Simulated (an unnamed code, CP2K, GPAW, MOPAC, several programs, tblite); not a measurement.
# CuI from cheap methods to r2SCAN, part 2 of 2

Aim: run CuI through methods of unlike cost and see what each gets, and at what price.

Several programs; a static lattice, no spin polarisation.

### Step 7. GLLB-SC (model potential, GPAW 26.7.0)

GLLB-SC adds a derivative discontinuity to the Kohn-Sham gap; it has no energy to relax with.

The input, run.py:

```python
import json
from ase import Atoms
from gpaw import GPAW, PW, FermiDirac

atoms = Atoms(['Cu', 'Cu', 'I', 'I'],
              cell=[[4.246457, -0.0, -0.0], [-2.123228, 3.677539, 0.0], [-0.0, -0.0, 7.000559]],
              scaled_positions=[[0.333333, 0.666667, 0.001535], [0.666667, 0.333333, 0.501535], [0.333333, 0.666667, 0.373465], [0.666667, 0.333333, 0.873465]],
              pbc=True)
calc = GPAW(mode=PW(400), xc='GLLBSC', kpts={'size': (6, 6, 2), 'gamma': True},
            occupations=FermiDirac(0.02), maxiter=100, legacy_gpaw=True, txt='gpaw.txt')
atoms.calc = calc
res = {'energy': atoms.get_potential_energy(force_consistent=True)}
res['electrons'] = calc.get_number_of_electrons()
res['k'] = calc.get_ibz_k_points().tolist()
res['levels'] = [calc.get_eigenvalues(kpt=i).tolist() for i in range(len(res['k']))]
points = [[0.0, 0.0, 0.0], [0.5, 0.0, 0.0], [0.333333, 0.333333, 0.0], [0.0, 0.0, 0.5], [0.5, 0.0, 0.5], [0.333333, 0.333333, 0.5]]
bands = calc.fixed_density(kpts=points, symmetry='off', nbands=round(res['electrons']) // 2 + 6, convergence={'bands': -2}, txt='bands.txt')
res['points'] = [bands.get_eigenvalues(kpt=i).tolist() for i in range(len(points))]
homo, lumo = bands.get_homo_lumo()
potential = calc.hamiltonian.xc.response.calculate_discontinuity_potential(homo, lumo)
res['discontinuity'] = bands.hamiltonian.xc.response.calculate_discontinuity(potential)
json.dump(res, open('results.json', 'w'))
print('free energy (eV):', round(res['energy'], 5))
```

Command:

```bash
python run.py
```

The log of the run:

```text
___ ___ ___ _ _ _
 |   |   |_  | | | |
 | | | | | . | | | |
 |__ |  _|___|_____|  26.7.0
 |___|_|

OpenMP: False

Versions:

Paths:

Git-hashes:

OMP_NUM_THREADS: 1

Input parameters:
  kpts: {gamma: True,
         size: (6, 6, 2)}
  maxiter: 100
  mode: {ecut: 400.0,
         name: pw}
  occupations: {fixmagmom: False,
                name: fermi-dirac,
                width: 0.02}
  xc: GLLBSC

System changes: positions, numbers, cell, pbc, initial_charges, initial_magmoms

Initialize ...

species:
  Cu:
    name:    Copper
    id:
    Z:       29.0
    valence: 11
    core:    18
    charge:  0.0  # [|e|]
    compensation charges:
      type: gauss
      rc: 0.33  # [Å]
      lmax: 2
    cutoffs:
      filter: 2.06  # [Å]
      core: 2.38  # [Å]
    projectors
    | kind |    occ | energy [eV] | rcut [Å] |
    |------|--------|-------------|----------|
    |   4s |  1.000 |      -7.104 |    1.164 |
    |   4p |  0.000 |      -2.358 |    1.164 |
    |   3d | 10.000 |      -8.481 |    1.058 |
    |    s |        |      20.107 |    1.164 |
    |    p |        |      24.854 |    1.164 |
    |    d |        |      18.730 |    1.058 |

    Using partial waves for Cu as LCAO basis

  I:
    name:    Iodine
    id:
    Z:       53.0
    valence: 7
    core:    46
    charge:  0.0  # [|e|]
    compensation charges:
      type: gauss
      rc: 0.37  # [Å]
      lmax: 2
    cutoffs:
      filter: 2.06  # [Å]
      core: 2.96  # [Å]
    projectors
    | kind |    occ | energy [eV] | rcut [Å] |
    |------|--------|-------------|----------|
    |   5s |  2.000 |     -20.049 |    1.164 |
    |   5p |  5.000 |     -10.166 |    1.164 |
    |    s |        |       7.162 |    1.164 |
    |    p |        |      17.045 |    1.164 |
    |    d |        |       0.000 |    1.164 |

    Using partial waves for I as LCAO basis

Reference energy: -476887.374398  # eV

Spin-paired calculation

Convergence criteria:
 Maximum [total energy] change in last 3 cyles: 0.0005 eV / valence electron
 Maximum integral of absolute [dens]ity change: 0.0001 electrons / valence electron
 Maximum integral of absolute [eigenst]ate change: 4e-08 eV^2 / valence electron
 Maximum number of scf [iter]ations: 100
 (Square brackets indicate name in SCF output, whereas a 'c' in
 the SCF output indicates the quantity has converged.)

Symmetries present (total): 1

  ( 1  0  0)
  ( 0  1  0)
  ( 0  0  1)

72 k-points: 6 x 6 x 2 Monkhorst-Pack grid + [1/12,1/12,1/4]
40 k-points in the irreducible part of the Brillouin zone
       k-points in crystal coordinates                weights
   0:     0.00000000    0.00000000    0.00000000          1/72
   1:     0.00000000    0.00000000    0.50000000          1/72
   2:     0.00000000    0.16666667    0.00000000          2/72
   3:     0.00000000    0.16666667    0.50000000          2/72
   4:     0.00000000    0.33333333    0.00000000          2/72
   5:     0.00000000    0.33333333    0.50000000          2/72
   6:     0.00000000    0.50000000    0.00000000          1/72
   7:     0.00000000    0.50000000    0.50000000          1/72
   8:     0.16666667   -0.33333333    0.00000000          2/72
   9:     0.16666667   -0.33333333    0.50000000          2/72
          ...
  39:     0.50000000    0.50000000    0.50000000          1/72

Wave functions: Plane wave expansion
  Cutoff energy: 400.000 eV
  Number of coefficients (min, max): 1930, 2012
  Pulay-stress correction: 0.000000 eV/Ang^3 (de/decut=0.000000)
  Using FFTW library
  ScaLapack parameters: grid=1x1, blocksize=None
  Wavefunction extrapolation:
    Improved wavefunction reuse through dual PAW basis

Occupation numbers: Fermi-Dirac:
  width: 0.0200  # eV

Eigensolver
   Davidson(niter=2)

Densities:
  Coarse grid: 20*20*35 grid
  Fine grid: 40*40*70 grid
  Total Charge: 0.000000

Density mixing:
  Method: separate
  Backend: msr1
  Linear mixing parameter: 0.05
  old densities: 10
  Width of damping distribution: 1.1
  Damping of long wavelength oscillations: 20

Hamiltonian:
  XC and Coulomb potentials evaluated on a 40*40*70 grid
  Using the GLLBSC Exchange-Correlation functional
  External potential:
    NoExternalPotential

XC parameters: GLLBSC functional being used consists of
  -----------------------------------------------------------------------
  | Weight | Module     | Description                                   |
  -----------------------------------------------------------------------
  |  1.000 | SCREENING  | GGA_X_PBE_SOL with 2 nearest neighbor stencil |
  |  1.000 | RESPONSE   | eps=0.0500 eV                                 |
  |  1.000 | XC         | GGA_C_PBE_SOL with 2 nearest neighbor stencil |
  -----------------------------------------------------------------------

Total number of cores used: 1

Number of atoms: 4
Number of atomic orbitals: 26
Number of bands in calculation: 26
Number of valence electrons: 36
Bands to converge: occupied

... initialized

Initializing position-dependent things.

Density initialized from atomic densities
Creating initial wave functions:
  26 bands from LCAO basis set

            I

            Cu
        I

        Cu

Atomic positions and initial magnetic moments

Positions:
   0 Cu    -0.000002    2.451694    0.010746    ( 0.0000,  0.0000,  0.0000)
   1 Cu     2.123231    1.225845    3.511025    ( 0.0000,  0.0000,  0.0000)
   2 I     -0.000002    2.451694    2.614464    ( 0.0000,  0.0000,  0.0000)
   3 I      2.123231    1.225845    6.114743    ( 0.0000,  0.0000,  0.0000)

Unit cell:
           periodic     x           y           z      points  spacing
  1. axis:    yes    4.246457   -0.000000   -0.000000    20     0.1839
  2. axis:    yes   -2.123228    3.677539    0.000000    20     0.1839
  3. axis:    yes   -0.000000   -0.000000    7.000559    35     0.2000

  Lengths:   4.246457   4.246456   7.000559
  Angles:   90.000000  90.000000 119.999998

Effective grid spacing dv^(1/3) = 0.1984

iter:   1   -12.097225
iter:   2   -11.777190   -0.78  -1.46
iter:   3   -11.747390   -2.47  -1.49
iter:   4   -11.669942   -3.21  -1.53
iter:   5   -11.668361   -3.00  -1.74
iter:   6   -11.701702   -3.56  -2.18
iter:   7   -11.788912   -3.60  -2.19
iter:   8   -11.833070   -4.82  -2.66
iter:   9   -11.801825   -4.38  -2.62
iter:  10   -11.802540   -5.92  -2.95
iter:  11   -11.810817c  -5.93  -3.09
iter:  12   -11.808369c  -6.17  -3.09
iter:  13   -11.811188c  -6.11  -3.40
iter:  14   -11.807584c  -6.34  -3.63
iter:  15   -11.808463c  -7.16  -4.27c
iter:  16   -11.807932c  -7.90c -4.78c

Converged after 16 iterations.

Dipole moment: (0.000009, -0.000005, 5.643051) |e|*Ang

Energy contributions relative to reference atoms: (reference = -476887.374398)

Kinetic:        +92.321791
Potential:      -89.488300
External:        +0.000000
XC:             -16.485433
Entropy (-ST):   -0.000000
Local:           +1.844011
SIC:             +0.000000
--------------------------
Free energy:    -11.807932
Extrapolated:   -11.807932

GLLBSC response reference energy: 2.97945 eV (from HOMO)

Showing only first 2 kpts
 Kpt  Band  Eigenvalues  Occupancy
  0    16      2.97952    2.00000
  0    17      2.97952    2.00000
  0    18      4.83671    0.00000
  0    19      5.56329    0.00000

  1    16      2.56170    2.00000
  1    17      2.56171    2.00000
  1    18      5.92981    0.00000
  1    19      5.92988    0.00000

Fermi level: 3.51906

Gap: 1.857 eV
Transition (v -> c):
  (s=0, k=0, n=17, [0.00, 0.00, 0.00]) -> (s=0, k=0, n=18, [0.00, 0.00, 0.00])
No difference between direct/indirect transitions

free energy (eV): -11.80793
```

Kohn-Sham gap 1.86 eV; with the derivative discontinuity of 0.80 eV the gap is 2.66 eV.

### Step 8. r2SCAN (plane waves, the unnamed code)

The input, input.yaml:

```yaml
crystal:
  lattice:
    - [4.2464565337, 0.0, 0.0]
    - [-2.1232282669, 3.6775392343, 0.0]
    - [0.0, 0.0, 7.000558693]
  atoms:
    - { symbol: Cu, position: [0.3333333333, 0.6666666667, 0.001535162] }
    - { symbol: Cu, position: [0.6666666667, 0.3333333333, 0.501535162] }
    - { symbol: I, position: [0.3333333333, 0.6666666667, 0.373464838] }
    - { symbol: I, position: [0.6666666667, 0.3333333333, 0.873464838] }
kpoints:
  mp_grid: { grid: [12, 12, 4] }
  band_path:
    path:
      - [0.0, 0.0, 0.0]
      - [0.5, 0.0, 0.0]
      - [0.3333333333, 0.3333333333, 0.0]
      - [0.0, 0.0, 0.5]
      - [0.5, 0.0, 0.5]
      - [0.3333333333, 0.3333333333, 0.5]
    npoints: 1
hamiltonian:
  xc: r2scan
scf:
  occupations: { method: fixed }
  n_extra_bands: 5
output:
  forces: true
  stress: true
  eigenvalues: true
```

Command:

```bash
dft run input.yaml --threads 2 --pin off --max-ram 2764MiB --backend cpu --events-out ev --progress --plain --runs-dir out
```

The log of the run:

```text
Warning: RAYON_NUM_THREADS=2 ignored (pool sized by the plan → 2); use --threads N
scf.n_extra_bands = 5 over 36 filled bands (N_el = 72.0): the run solves 41 bands
Engine: dft, aarch64-unknown-linux-gnu
[... 1 set-up line as earlier in the session ...]
Pseudopotential: Cu, paw, valence charge 19, recommended cutoff 500 eV (meta_gga), Cu.paw
Pseudopotential: I, paw, valence charge 17, recommended cutoff 500 eV (meta_gga), I.paw
Functional definition: r2SCAN
  parameter k0 = 0.174
  parameter k1 = 0.065
  parameter a1 = 4.9479
  exchange = r2scan_x(k0 = k0, k1 = k1, a1 = a1)
  correlation = r2scan_c
Crystal: 4 atoms, lattice volume = 109.324 Å³
Basis set: ecut = 500 eV, 2779 PW (Γ), exchange–correlation on 128×128×216 points (64 copies of the dense FFT grid, shifted against one another)
Bands: 41, of which v1, the nominal top of the filled ones, is band 36 counted from 1 (35 counted from 0)
[... 2 set-up lines as earlier in the session ...]
k-points: 57 of 576 (time reversal used)
Non-local potential: Cu, projectors of the file, l = 0: 3, l = 1: 2, l = 2: 3, l = 3: 1
Non-local potential: I, projectors of the file, l = 0: 2, l = 1: 2, l = 2: 2, l = 3: 2
PAW form: soft (Blöchl's): semilocal exchange-correlation on the pseudo side does not see the compensation charge
PAW frozen core: Cu, regenerated for the run's functional (the file was generated under x = pbe(κ = 0.804, μ = 0.2195149727645171), c = pbe(β = 0.06672455060314922))
PAW frozen core: I, regenerated for the run's functional (the file was generated under x = pbe(κ = 0.804, μ = 0.2195149727645171), c = pbe(β = 0.06672455060314922))
PAW one-centre angular grid: Cu, 590 points (default); XC on 160 Gauss nodes
PAW one-centre angular grid: I, 590 points (default); XC on 160 Gauss nodes
Initial density: superposition of atomic densities (neutral atoms: chi_scale 0, normalization atom), corrected by the library's trained network
Initial wavefunctions: pseudopotential atomic-orbital guess
Functional: x = r2scan, c = r2scan; τ floored in thin density (d = 2e-4 eV/Å³)
SCF iter   1: F=—  HF=-28319.336263 eV  |F-HF|=—  |Δ(HF+E_count)|=         —  Δρ=2.35e-2  dr2=3.57e-1  dr2_τ=2.20e-3  ethr=1.77e-3  ⟨swp⟩=5.1  Hψ=8022  notcnv=0  defer=163
preconditioner: auto → Resta (q_TF=auto, 2.545 Å⁻¹)  ε∞=7.0  [insulator: Δε(μ)=1.919 eV  Ē_g=8.684 eV  n_scr=34 (ndim 8)  ℏωp=21.3 eV  f_vac=0.170  ε∞_Penn≈7.0]
SCF iter   2: F=—  HF=-28319.322936 eV  |F-HF|=—  |Δ(HF+E_count)|=   1.33e-2  Δρ=1.11e-2  dr2=6.80e-2  dr2_τ=2.95e-3  ethr=4.95e-4  ⟨swp⟩=2.0  Hψ=4862  notcnv=0  defer=158
SCF iter   3: F=—  HF=-28319.285425 eV  |F-HF|=—  |Δ(HF+E_count)|=   3.75e-2  Δρ=4.93e-3  dr2=1.72e-2  dr2_τ=1.43e-4  ethr=9.45e-5  ⟨swp⟩=2.0  Hψ=4451  notcnv=0  defer=167
SCF iter   4: F=—  HF=-28319.282428 eV  |F-HF|=—  |Δ(HF+E_count)|=   3.00e-3  Δρ=5.97e-4  dr2=2.57e-4  dr2_τ=2.51e-5  ethr=2.39e-5  ⟨swp⟩=2.2  Hψ=3478  notcnv=0  defer=169
SCF iter   5: F=—  HF=-28319.282757 eV  |F-HF|=—  |Δ(HF+E_count)|=   3.29e-4  Δρ=2.21e-4  dr2=5.18e-5  dr2_τ=9.53e-7  ethr=3.56e-7  ⟨swp⟩=2.0  Hψ=3422  notcnv=0  defer=169
SCF iter   6: F=—  HF=-28319.282789 eV  |F-HF|=—  |Δ(HF+E_count)|=   3.21e-5  Δρ=1.13e-4  dr2=8.24e-6  dr2_τ=1.85e-7  ethr=7.19e-8  ⟨swp⟩=2.0  Hψ=3307  notcnv=0  defer=163
SCF iter   7: F=—  HF=-28319.282793 eV  |F-HF|=—  |Δ(HF+E_count)|=   4.41e-6  Δρ=1.61e-5  dr2=3.07e-7  dr2_τ=3.57e-9  ethr=1.14e-8  ⟨swp⟩=2.0  Hψ=3196  notcnv=0  defer=164
SCF iter   8: F=-28319.282794 eV  HF=-28319.282794 eV  |F-HF|=8.60e-9  |Δ(HF+E_count)|=   2.36e-7  Δρ=3.18e-6  dr2=1.61e-8  dr2_τ=2.09e-10  ethr=1.39e-10  ⟨swp⟩=13.3  Hψ=12504  notcnv=0
SCF 1 converged in 8 iterations: F = -28319.282794 eV  dr2 = 1.61e-8
NSCF: frozen V_eff on 6 k-points
SCF converged after 8 iterations
Free energy (F): -28319.282794 eV
Harris-Foulkes:  -28319.282794 eV  (|F-HF|=8.60e-9)
Internal energy: -28319.282794 eV  (E = F + TS)
E sigma→0 (E₀):  -28319.282794 eV
Fermi energy:    8.251326 eV
--- Per-component energies (eV) ---
  E_band       = -1797.966672
  E_kinetic    = 978.366624
  E_local      = -15203.014474  (includes V_loc(G=0)·N_el)
  E_nonlocal   = 642.168557
  E_hartree    = 7081.760374
  E_xc         = -404.134626
  E_vxc        = -520.259948  (∫ρ·V_xc dr)
  E_paw        = -13063.259348  (= ΣΔE_a)
  E_vpaw       = -1891.881110  (= ΣTr[D̂ρ^β])
  E_aug_tail   = 0.000238  (compensation charges beyond the density's cutoff)
  E_vtau       = 33.125261  (kinetic-family band-sum trace: ∫τ·v_τ [+ j·A + Jᵃ·Aᵃ] dr)
  E_ewald      = -8350.714029
  E_core_change = -0.456110  (= ΣΔE_core)
  E_smearing   = -0.000000  (= −TS)
  E_closure    = 0.000000  (closes the sum)
  Σ components = -28319.282794   (vs F -28319.282794, Δ=0.00e0)
--- Forces (eV/Å), atoms counted from 1 ---
  atom   1  Cu     0.00000000    -0.00000000    -0.00158618
  atom   2  Cu     0.00000000     0.00000000    -0.00158618
  atom   3  I     -0.00000000    -0.00000000     0.00159559
  atom   4  I      0.00000000     0.00000000     0.00159559
  max |Σ_I F_I| component: 1.88e-5 eV/Å
--- Stress (GPa, compression-positive) ---
       -0.025469       0.000000       0.000000
       -0.000000      -0.025469      -0.000000
        0.000000       0.000000      -0.006073
  P = ⅓ Tr σ = -0.0190 GPa (-0.190 kbar)
--- Band table (eV; the first three rows and the last of 57) ---
[... 4 lines left out ...]
```

Wall time 37 s (2 threads of Arm Neoverse V1, shared host); peak memory 0.65 GiB.

Gap 1.72 eV; pressure 0.0 GPa.

An earlier relaxation at this level, not shown, gives 27.33 Å³ an atom.

Further single points at scaled volumes (its own cell, shape and fractional coordinates held; logs not shown):

| volume (Å³/atom) | energy (meV/atom, from the lowest) |
| --- | --- |
| 25.69 | 15.1 |
| 26.51 | 3.5 |
| 27.33 | 0.0 |
| 28.15 | 3.2 |
| 28.97 | 11.9 |

A third-order Birch-Murnaghan fit gives V₀ = 27.33 Å³ an atom and B₀ = 43 GPa, with shape and fractional coordinates held.

### Step 9. The ladder

Run the same way but not shown above: PM6, PM7, GFN2-xTB (tblite), PBE.

Gap and time are those of the single point on the reference cell; the volume comes from each method's relaxation, or else from its energy curve; the modulus is at fixed shape. Times are rough (shared host). GLLB-SC's gap includes its derivative discontinuity.

```csv
method,kind,gap (eV),volume (Å³/atom),B₀ (GPa),atoms computed,CPU time
PM6,semi-empirical,4.38,–,–,72,–
PM7,semi-empirical,13.34,–,–,72,–
GFN1-xTB (tblite),tight binding,2.83,29.95,53,72,–
GFN2-xTB (tblite),tight binding,5.82,27.74,44,72,–
PBE/DZVP,small basis,1.25,29.15,37,4,–
PBE/single-zeta,small basis,0.00,–,–,4,–
PBE/SZV,small basis,0.92,–,–,4,–
coarse PBE,low cutoff and mesh,1.42,–,–,4,4.7 s
GLLB-SC,model potential,2.66,–,–,4,–
PBE,plane waves,1.21,28.09,39,4,30 s
r2SCAN,plane waves,1.72,27.33,43,4,73 s
```

### Step 10. Outcome

This closing draws on all 2 parts.

```
                                               quantity                                                   value
                                                 r2SCAN                   gap 1.72 eV, 27.33 Å³/atom, B₀ 43 GPa
         gap: nearest and farthest of the other methods                  coarse PBE (-0.30 eV), PM7 (+11.63 eV)
      volume: nearest and farthest of the other methods  GFN2-xTB (tblite) (+1.5 %), GFN1-xTB (tblite) (+9.6 %)
bulk modulus: nearest and farthest of the other methods     GFN2-xTB (tblite) (+2 %), GFN1-xTB (tblite) (+21 %)
```

What this shows: Among the 9 methods compared for the gap (full PBE left aside), coarse PBE is nearest to r2SCAN and PM7 farthest. For the volume, of the 3 methods compared (full PBE left aside), GFN2-xTB (tblite) comes nearest to r2SCAN and GFN1-xTB (tblite) is farthest. For the bulk modulus, of the 3 methods compared (full PBE left aside), GFN2-xTB (tblite) comes nearest to r2SCAN and GFN1-xTB (tblite) is farthest. A minimal basis or a coarse cutoff and mesh shifts results by its own error, so closeness to r2SCAN can be chance. Cluster runs see only the k-points that fold onto the zone centre, so their gaps can miss the band edges. GLLB-SC is compared with its derivative discontinuity added. No volume is given for PM6, PM7, PBE/single-zeta, PBE/SZV, coarse PBE, which can hide a larger miss. PBE/single-zeta disagrees with r2SCAN even on whether there is a gap. r2SCAN is a yardstick, not the truth: it usually gives gaps below the measured ones. Spin-orbit coupling is left out throughout.
